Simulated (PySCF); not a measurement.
**C6H9BO2: runs on many settings**

Aim: see how C6H9BO2 (`C#CB1OCC[C@@H](C)O1`) answers to the choice of functional, basis, grid and SCF options, and what happens with inputs that are wrong on purpose.

The runs use PySCF 2.14.0, with density-fitted response routines of our own; the level of theory stands in each step. All values are computed, except where a source is named. Atoms count from 0, in the outputs and in this text.

## (1) The molecule as given

18 atoms, charge 0, multiplicity 1; geometry from: GFN2-xTB.

Bonds of the start (Å): C0–C1 1.20, C1–B2 1.53, B2–O3 1.36, O3–C4 1.41, C4–C5 1.53, C5–C6 1.53, C6–C7 1.53, C6–O8 1.42, O8–B2 1.36, C0–H9 1.05, C4–H10 1.10, C4–H11 1.10, C5–H12 1.09, C5–H13 1.09, C6–H14 1.10, C7–H15 1.09, C7–H16 1.09, C7–H17 1.09.

## (2) Nuclear shieldings: PBE0/pcSseg-1

The job: settings as JSON, then the geometry in Å.

```
{"job": {"kind": "nmr", "xc": "PBE0", "basis": "pcSseg-1"}, "charge": 0, "multiplicity": 1}
C      3.873978     0.843388     0.562094
C      2.789454     0.443334     0.234730
B      1.406714    -0.059197    -0.187915
O      1.185205    -1.401860    -0.185582
C     -0.083085    -1.896770    -0.549338
C     -1.188030    -0.877690    -0.275279
C     -0.821935     0.454055    -0.938892
C     -1.807537     1.560977    -0.574758
O      0.475763     0.861482    -0.547185
H      4.823842     1.190538     0.850688
H     -0.246335    -2.814541     0.026654
H     -0.064598    -2.155935    -1.616779
H     -1.268196    -0.718659     0.802781
H     -2.141599    -1.243564    -0.654426
H     -0.813469     0.322804    -2.032952
H     -1.825459     1.703876     0.502877
H     -1.498206     2.493075    -1.039377
H     -2.805266     1.301006    -0.918517
```

Level: GIAO PBE0/pcSseg-1 NMR shielding, non-relativistic, gas phase.

Started as:

```
OMP_NUM_THREADS=1 python probes_run.py task.json out
```

This one command runs all jobs of the session in turn.

What it wrote:

```text
coarse grid: 15360 points
cycle   1  E = -408.6645155035  dE =  1.363e+00  |g| = 8.236e-01  |ddm| = 3.772e+00
cycle   2  E = -408.5566032329  dE =  1.079e-01  |g| = 1.133e+00  |ddm| = 1.440e+00
cycle   3  E = -408.7907162723  dE = -2.341e-01  |g| = 1.658e-01  |ddm| = 8.920e-01
cycle   4  E = -408.7958294748  dE = -5.113e-03  |g| = 7.784e-02  |ddm| = 1.514e-01
cycle   5  E = -408.7971608874  dE = -1.331e-03  |g| = 2.829e-02  |ddm| = 6.389e-02
cycle   6  E = -408.7973505608  dE = -1.897e-04  |g| = 4.004e-03  |ddm| = 2.041e-02
cycle   7  E = -408.7973538840  dE = -3.323e-06  |g| = 9.607e-04  |ddm| = 3.603e-03
final grid: 149224 points
cycle   8  E = -408.8725657760  dE = -4.268e-05  |g| = 1.249e-02  |ddm| = 3.136e-02
cycle   9  E = -408.8725385347  dE =  2.724e-05  |g| = 1.769e-02  |ddm| = 1.847e-02
cycle  10  E = -408.8725959274  dE = -5.739e-05  |g| = 1.397e-03  |ddm| = 1.109e-02
cycle  11  E = -408.8725963416  dE = -4.142e-07  |g| = 3.378e-04  |ddm| = 1.321e-03
cycle  12  E = -408.8725963558  dE = -1.417e-08  |g| = 2.282e-04  |ddm| = 3.504e-04
cycle  13  E = -408.8725963678  dE = -1.201e-08  |g| = 5.213e-05  |ddm| = 1.675e-04
cycle  14  E = -408.8725963684  dE = -6.321e-10  |g| = 1.825e-05  |ddm| = 4.954e-05
converged SCF energy = -408.8725963684

GIAO shielding tensors (ppm)
atom      isotropic    diamagn.    paramagn.     s11        s22        s33       span
  0 C       93.810     261.330    -167.520      9.978     21.357    250.095    240.117
  1 C       97.394     257.243    -159.848     -3.729      5.037    290.875    294.604
  2 B       83.246     196.769    -113.523     67.894     85.515     96.329     28.435
  3 O      207.564     392.145    -184.581     70.877    207.043    344.772    273.895
  4 C      121.033     241.871    -120.838    101.468    106.502    155.130     53.662
  5 C      148.052     253.470    -105.417    137.181    148.281    158.695     21.513
  6 C      115.565     243.032    -127.468     96.778    106.949    142.968     46.190
  7 C      160.936     246.061     -85.125    143.826    152.349    186.633     42.806
  8 O      179.863     395.684    -215.821     50.358    182.401    306.831    256.472
  9 H       30.108      33.439      -3.331     25.067     25.199     40.057     14.991
 10 H       27.373      27.876      -0.503     22.442     26.807     32.871     10.428
 11 H       27.441      28.530      -1.088     22.896     26.348     33.080     10.184
 12 H       30.179      32.771      -2.593     26.498     29.667     34.371      7.873
 13 H       30.098      31.148      -1.050     26.102     28.588     35.605      9.503
 14 H       27.510      30.520      -3.010     24.220     26.368     31.942      7.722
 15 H       30.544      29.792       0.752     27.268     29.010     35.353      8.085
 16 H       29.905      28.331       1.574     25.852     27.661     36.203     10.352
 17 H       30.676      28.453       2.223     26.482     28.396     37.150     10.668
```

Run time: 1.7 min. Hardware: 1 thread, shared host.

Shifts follow as δ = σ(reference) − σ, with reference shieldings (ppm) from runs at the same level and on the same kind of geometry: 1H TMS 31.72, 13C TMS 186.9, 17O H2O 336.1, 11B BF3·OEt2 100.1. The references are single molecules in the gas phase, so shifts against H2O, NH3, PH3, H3PO4 or CFCl3 are not on the usual liquid scales and can be off by tens of ppm. Atoms listed in one row are averaged.

| atoms | environment | σ (ppm) | δ (ppm) | δ scaled to CDCl3 |
| --- | --- | --- | --- | --- |
| C0 | terminal alkyne carbon | 93.8 | 93.1 | 89.0 |
| C1 | alkyne carbon | 97.4 | 89.5 | 85.5 |
| C6 | sp3 CH bonded to O | 115.6 | 71.4 | 67.7 |
| C4 | sp3 CH2 bonded to O | 121.0 | 65.9 | 62.4 |
| C5 | sp3 CH2 in a ring | 148.1 | 38.9 | 36.0 |
| C7 | methyl carbon | 160.9 | 26.0 | 23.5 |
| H10 | hydrogen on an sp3 CH2 bonded to O | 27.37 | 4.34 | 4.20 |
| H11 | hydrogen on an sp3 CH2 bonded to O | 27.44 | 4.28 | 4.14 |
| H14 | hydrogen on an sp3 CH bonded to O | 27.51 | 4.21 | 4.07 |
| H13 | hydrogen on an sp3 CH2 in a ring | 30.10 | 1.62 | 1.63 |
| H9 | hydrogen on a terminal alkyne carbon | 30.11 | 1.61 | 1.62 |
| H12 | hydrogen on an sp3 CH2 in a ring | 30.18 | 1.54 | 1.56 |
| H15, H16, H17 | hydrogen on a methyl carbon | 30.37 | 1.34 | 1.37 |
| B2 | boron bonded to C, 2 O, in a 6-membered ring | 83.2 | 16.8 | – |
| O8 | oxygen bonded to C, B, in a 6-membered ring | 179.9 | 156.2 | – |
| O3 | oxygen bonded to C, B, in a 6-membered ring | 207.6 | 128.5 | – |

The scaled column applies a straight-line fit of computed shieldings to shifts measured in CDCl3 (root-mean-square error 0.16 ppm for H, 1.9 ppm for C).

Charges from the same density, by scheme (e):

| atoms | Mulliken | IAO | Hirshfeld | ESP fit |
| --- | --- | --- | --- | --- |
| C0 | -0.26 | -0.19 | -0.09 | -0.17 |
| C1 | 0.01 | -0.14 | -0.13 | -0.48 |
| B2 | 0.61 | 0.45 | 0.24 | 0.99 |
| O3 | -0.49 | -0.39 | -0.18 | -0.54 |
| C4 | 0.10 | -0.05 | 0.01 | 0.17 |
| C5 | -0.28 | -0.30 | -0.08 | -0.39 |
| C6 | -0.03 | 0.10 | 0.06 | 0.57 |
| C7 | -0.20 | -0.42 | -0.12 | -0.63 |
| O8 | -0.48 | -0.40 | -0.17 | -0.59 |

Mayer bond orders: C0–C1 2.56, C1–B2 0.93, B2–O3 1.19, O3–C4 0.88, C4–C5 1.05, C5–C6 1.01, C6–C7 1.05, C6–O8 0.85, O8–B2 1.19.

Ring of atoms B2, O3, C4, C5, C6, O8: NICS(0) -1.9, NICS(1) -1.7, NICS(1)zz 1.0 ppm (means of both faces; NICS(1) differs between them: -2.8 and -0.6).

## (3) Ultraviolet spectrum: PBE0/def2-SVPD

Same as in step 2 but for these lines:

```diff
@@ -1,2 +1,2 @@
-{"job": {"kind": "nmr", "xc": "PBE0", "basis": "pcSseg-1"}, "charge": 0, "multiplicity": 1}
+{"job": {"kind": "uv", "xc": "PBE0", "basis": "def2-SVPD", "nstates": 6, "ntriplets": 2}, "charge": 0, "multiplicity": 1}
 C      3.873978     0.843388     0.562094
```

Level: TDDFT PBE0/def2-SVPD, vertical, gas phase, core orbitals frozen in the response.

What it wrote:

```text
coarse grid: 15360 points
cycle   1  E = -408.4391135301  dE =  1.285e+00  |g| = 7.875e-01  |ddm| = 1.319e+01
cycle   2  E = -408.3206173407  dE =  1.185e-01  |g| = 1.116e+00  |ddm| = 3.007e+00
cycle   3  E = -408.5606718209  dE = -2.401e-01  |g| = 1.646e-01  |ddm| = 1.683e+00
cycle   4  E = -408.5659386656  dE = -5.267e-03  |g| = 7.762e-02  |ddm| = 3.958e-01
cycle   5  E = -408.5672794280  dE = -1.341e-03  |g| = 2.872e-02  |ddm| = 1.385e-01
cycle   6  E = -408.5674808695  dE = -2.014e-04  |g| = 3.802e-03  |ddm| = 5.268e-02
cycle   7  E = -408.5674840137  dE = -3.144e-06  |g| = 8.744e-04  |ddm| = 1.122e-02
final grid: 149224 points
cycle   8  E = -408.6412461121  dE = -4.751e-05  |g| = 1.131e-02  |ddm| = 1.684e-01
cycle   9  E = -408.6412228743  dE =  2.324e-05  |g| = 1.597e-02  |ddm| = 4.575e-02
cycle  10  E = -408.6412724430  dE = -4.957e-05  |g| = 1.353e-03  |ddm| = 2.354e-02
cycle  11  E = -408.6412728548  dE = -4.118e-07  |g| = 3.236e-04  |ddm| = 2.833e-03
cycle  12  E = -408.6412728688  dE = -1.395e-08  |g| = 2.167e-04  |ddm| = 7.995e-04
cycle  13  E = -408.6412728799  dE = -1.115e-08  |g| = 5.009e-05  |ddm| = 4.089e-04
cycle  14  E = -408.6412728805  dE = -6.054e-10  |g| = 1.708e-05  |ddm| = 1.240e-04
converged SCF energy = -408.6412728805

Static polarisability (au): isotropic 87.585, principal 66.847 83.127 112.780

Singlet excitations
state   eV       nm        f      main configurations
  1   5.7069    217.3   0.00000   H->L 0.67, H-1->L 0.28
  2   6.3270    196.0   0.09252   H-1->L 0.50, H->L 0.21, H->L+2 0.16
  3   6.9307    178.9   0.00762   H-3->L 0.34, H-2->L 0.32, H-1->L+2 0.19
  4   6.9465    178.5   0.00388   H-1->L+2 0.39, H->L+2 0.17, H-3->L 0.16
  5   7.1410    173.6   0.03065   H-2->L 0.49, H-3->L 0.47
  6   7.5291    164.7   0.03741   H-1->L+1 0.53, H->L+1 0.34

Triplet excitations (Tamm-Dancoff, eV): 4.7979 5.2075
```

Run time: 2.5 min. Hardware: 1 thread, shared host.

Frontier orbitals and where they lie:

| orbital | eV | atoms |
| --- | --- | --- |
| HOMO−3 | -8.65 | O8 23 %, O3 22 %, C5 16 % |
| HOMO−2 | -8.46 | O3 30 %, O8 30 %, C4 8 % |
| HOMO−1 | -7.99 | C0 41 %, C1 40 %, B2 4 % |
| HOMO | -7.99 | C0 43 %, C1 42 %, H9 4 % |
| LUMO | -0.31 | C0 24 %, C1 22 %, B2 20 % |
| LUMO+1 | 0.46 | B2 27 %, C5 9 %, C4 8 % |
| LUMO+2 | 1.05 | C0 32 %, C1 28 %, B2 10 % |

With each of the 6 states as a Gaussian band of 0.4 eV half-width at 1/e, the curve within the window shown has maxima at 195 nm (ε 3,800), 170 nm (ε 2,400) L/(mol cm). Beyond the last state computed it falls off for lack of states. The curve at chosen wavelengths:

| nm | ε (L/mol/cm) |
| --- | --- |
| 158 | 931 |
| 161 | 1516 |
| 165 | 2131 |
| 168 | 2340 |
| 171 | 2345 |
| 175 | 2143 |
| 178 | 1972 |
| 182 | 1997 |
| 185 | 2335 |
| 188 | 2888 |
| 192 | 3597 |
| 195 | 3815 |
| 198 | 3645 |
| 202 | 2926 |
| 205 | 2221 |
| 208 | 1545 |
| 212 | 842 |
| 215 | 492 |
| 218 | 269 |
| 222 | 110 |
| 225 | 53 |
| 229 | 19 |
| 232 | 8 |
| 235 | 3 |
| 239 | 1 |
| 242 | 0 |

Ground-state properties from the same run:

| property | computed |
| --- | --- |
| dipole moment (D) | 2.76 |
| polarisability (Å³) | 12.98 |
| HOMO–LUMO gap (eV) | 7.68 |
| −ε(HOMO) (eV) | 7.99 |

## (4) Shielding tensors: r2SCAN/6-31G*

Same as in step 3 but for these lines:

```diff
@@ -1,2 +1,2 @@
-{"job": {"kind": "uv", "xc": "PBE0", "basis": "def2-SVPD", "nstates": 6, "ntriplets": 2}, "charge": 0, "multiplicity": 1}
+{"job": {"kind": "nmr", "xc": "r2SCAN", "basis": "6-31G*", "pop": false, "scf": {"aux": "def2-universal-jfit", "max_cycle": 99}}, "charge": 0, "multiplicity": 1}
 C      3.873978     0.843388     0.562094
```

Level: r2SCAN/6-31G*.

What it wrote:

```text
NotImplementedError: meta-GGA GIAO
```

Wall time 68 s (1 thread, shared host).

Why it failed: This response code has no terms for the kinetic-energy density, so it refuses meta-GGA functionals here. Cure: take a GGA or a hybrid, or another code.

## (5) Shielding tensors: PBE0/6-31++G** in chloroform

Same as in step 4 but for these lines:

```diff
@@ -1,2 +1,2 @@
-{"job": {"kind": "nmr", "xc": "r2SCAN", "basis": "6-31G*", "pop": false, "scf": {"aux": "def2-universal-jfit", "max_cycle": 99}}, "charge": 0, "multiplicity": 1}
+{"job": {"kind": "nmr", "xc": "PBE0", "basis": "6-31++G**", "solvent": "chloroform", "pop": true}, "charge": 0, "multiplicity": 1}
 C      3.873978     0.843388     0.562094
```

With the program's defaults for keys left out, this is: GIAO PBE0/6-31++G** NMR shielding, non-relativistic, IEF-PCM chloroform.

What it wrote:

```text
coarse grid: 15360 points
cycle   1  E = -408.8949970910  dE =  1.355e+00  |g| = 7.727e-01  |ddm| = 5.743e+00
cycle   2  E = -408.8025576552  dE =  9.244e-02  |g| = 1.053e+00  |ddm| = 4.749e+00
cycle   3  E = -409.0153458240  dE = -2.128e-01  |g| = 1.270e-01  |ddm| = 3.044e+00
cycle   4  E = -409.0186077536  dE = -3.262e-03  |g| = 4.832e-02  |ddm| = 2.719e-01
cycle   5  E = -409.0190610574  dE = -4.533e-04  |g| = 2.511e-02  |ddm| = 8.760e-02
cycle   6  E = -409.0192181000  dE = -1.570e-04  |g| = 3.717e-03  |ddm| = 4.602e-02
cycle   7  E = -409.0192212308  dE = -3.131e-06  |g| = 6.959e-04  |ddm| = 8.997e-03
final grid: 149224 points
cycle   8  E = -408.9444510789  dE = -3.972e-05  |g| = 1.100e-02  |ddm| = 2.139e-01
cycle   9  E = -408.9444324597  dE =  1.862e-05  |g| = 1.495e-02  |ddm| = 6.746e-02
cycle  10  E = -408.9444774654  dE = -4.501e-05  |g| = 1.402e-03  |ddm| = 4.067e-02
cycle  11  E = -408.9444778997  dE = -4.344e-07  |g| = 2.434e-04  |ddm| = 3.582e-03
cycle  12  E = -408.9444779087  dE = -9.011e-09  |g| = 1.433e-04  |ddm| = 6.855e-04
cycle  13  E = -408.9444779132  dE = -4.527e-09  |g| = 4.618e-05  |ddm| = 2.621e-04
cycle  14  E = -408.9444779138  dE = -5.306e-10  |g| = 1.156e-05  |ddm| = 1.188e-04
converged SCF energy = -408.9444779138

GIAO shielding tensors (ppm)
atom      isotropic    diamagn.    paramagn.     s11        s22        s33       span
  0 C      114.215     276.025    -161.811     39.217     49.178    254.249    215.032
  1 C      117.030     252.092    -135.062     26.756     34.524    289.812    263.056
  2 B       94.893     193.555     -98.662     82.478     98.249    103.952     21.474
  3 O      225.120     391.947    -166.827    103.409    221.982    349.968    246.559
  4 C      134.955     236.707    -101.751    114.386    121.464    169.015     54.629
  5 C      161.228     251.334     -90.106    150.651    161.407    171.625     20.974
  6 C      129.135     243.327    -114.192    110.320    120.647    156.439     46.119
  7 C      174.092     245.414     -71.321    157.118    166.198    198.960     41.842
  8 O      199.325     400.372    -201.047     83.829    198.497    315.648    231.819
  9 H       29.624      30.718      -1.093     24.388     24.449     40.036     15.649
 10 H       27.423      28.846      -1.423     22.498     26.960     32.811     10.313
 11 H       27.393      27.473      -0.080     22.814     26.468     32.898     10.083
 12 H       30.098      30.753      -0.655     26.252     29.774     34.267      8.015
 13 H       29.938      30.278      -0.340     25.689     28.650     35.477      9.788
 14 H       27.288      29.107      -1.819     24.133     26.144     31.588      7.455
 15 H       30.751      28.494       2.257     27.422     29.331     35.501      8.079
 16 H       30.233      29.703       0.529     26.190     28.097     36.411     10.220
 17 H       30.679      29.238       1.441     26.418     28.498     37.121     10.703
```

Run time: 2 min. Hardware: 1 thread, shared host.

This run: σ C0 114.2, C1 117.0, C6 129.1, C4 135.0, H14 27.29, H11 27.39 ppm.

(Continued in part 2 of 2.)
